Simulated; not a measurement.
# YTiO3: the cost of one run

Method: DFT PBE+U (U_eff = 3 eV on Ti 3d), scalar-relativistic, plane waves, PAW.

4 further runs of the same task are left out: 4 set aside as unsound or not needed.

**1. The structure to begin with**

Symmetry: Pnma, No. 62, orthorhombic system. The conventional cell has a = 5.690 Å, b = 7.613 Å, c = 5.338 Å, α = 90.00°, β = 90.00°, γ = 90.00°. Around Y (site symmetry m) lie 6 O at 2.24 to 2.51 Å. Around Ti (site symmetry -1) lie 6 O at 2.02 to 2.08 Å. O (site symmetry m) has 2 Ti at 2.02 Å and 2 Y at 2.24 to 2.31 Å as nearest neighbours. O (site symmetry 1) has 2 Ti at 2.03 to 2.08 Å and 2 Y at 2.28 to 2.51 Å as nearest neighbours.

Coordinates:

```
CELL_PARAMETERS angstrom
5.69010 0.00000 0.00000
0.00000 7.61300 0.00000
0.00000 0.00000 5.33810
ATOMIC_POSITIONS crystal
Y 0.07339 0.25000 0.97895
Y 0.42661 0.75000 0.47895
Y 0.57339 0.25000 0.52105
Y 0.92661 0.75000 0.02105
Ti 0.50000 0.00000 0.00000
Ti 0.00000 0.00000 0.50000
Ti 0.00000 0.50000 0.50000
Ti 0.50000 0.50000 0.00000
O 0.45736 0.25000 0.12090
O 0.04264 0.75000 0.62090
O 0.95736 0.25000 0.37910
O 0.54264 0.75000 0.87910
O 0.30942 0.05824 0.69031
O 0.19058 0.94176 0.19031
O 0.80942 0.44176 0.80969
O 0.69058 0.55824 0.30969
O 0.69058 0.94176 0.30969
O 0.80942 0.05824 0.80969
O 0.19058 0.55824 0.19031
O 0.30942 0.44176 0.69031
```

Starting moments: Ti 1.00 μB.

**2. First run, at the start cell**

input.yaml reads:

```yaml
crystal:
  lattice:
    - [5.6901, 0.0, 0.0]
    - [0.0, 7.613, 0.0]
    - [0.0, 0.0, 5.3381]
  atoms:
    - { symbol: "Y", position: [0.07339, 0.25, 0.97895] }
    - { symbol: "Y", position: [0.42661, 0.75, 0.47895] }
    - { symbol: "Y", position: [0.57339, 0.25, 0.52105] }
    - { symbol: "Y", position: [0.92661, 0.75, 0.02105] }
    - { symbol: Ti, position: [0.5, 0.0, 0.0], spin: 1.0 }
    - { symbol: Ti, position: [0.0, 0.0, 0.5], spin: 1.0 }
    - { symbol: Ti, position: [0.0, 0.5, 0.5], spin: 1.0 }
    - { symbol: Ti, position: [0.5, 0.5, 0.0], spin: 1.0 }
    - { symbol: O, position: [0.45736, 0.25, 0.1209] }
    - { symbol: O, position: [0.04264, 0.75, 0.6209] }
    - { symbol: O, position: [0.95736, 0.25, 0.3791] }
    - { symbol: O, position: [0.54264, 0.75, 0.8791] }
    - { symbol: O, position: [0.30942, 0.05824, 0.69031] }
    - { symbol: O, position: [0.19058, 0.94176, 0.19031] }
    - { symbol: O, position: [0.80942, 0.44176, 0.80969] }
    - { symbol: O, position: [0.69058, 0.55824, 0.30969] }
    - { symbol: O, position: [0.69058, 0.94176, 0.30969] }
    - { symbol: O, position: [0.80942, 0.05824, 0.80969] }
    - { symbol: O, position: [0.19058, 0.55824, 0.19031] }
    - { symbol: O, position: [0.30942, 0.44176, 0.69031] }
basis:
  ecutwfc: 420
  ecutrho_ratio: 4
kpoints:
  mp_grid: { grid: [3, 2, 3] }
hamiltonian:
  xc: pbe
  hubbard: { sites: [{ species: Ti, l: d, u_eff: 3.0 }] }
scf:
  occupations: { method: gaussian, width: 0.05 }
output:
  forces: true
  stress: true
  eigenvalues: true
  populations: true
  hubbard: { sites: [{ species: Ti, l: d }] }
magnetization:
  spin_polarized: true
```

Run with:

```
$ dft run input.yaml --threads 8 --pin off --max-ram 22528MiB --backend cpu --events-out ev --progress --plain --runs-dir out
```

**Question.** How long does this run take on 8 threads of AMD EPYC 9R14 (Zen 4), shared host, and how much memory does it need?

About 34 s, with a peak of 2.4 GiB.
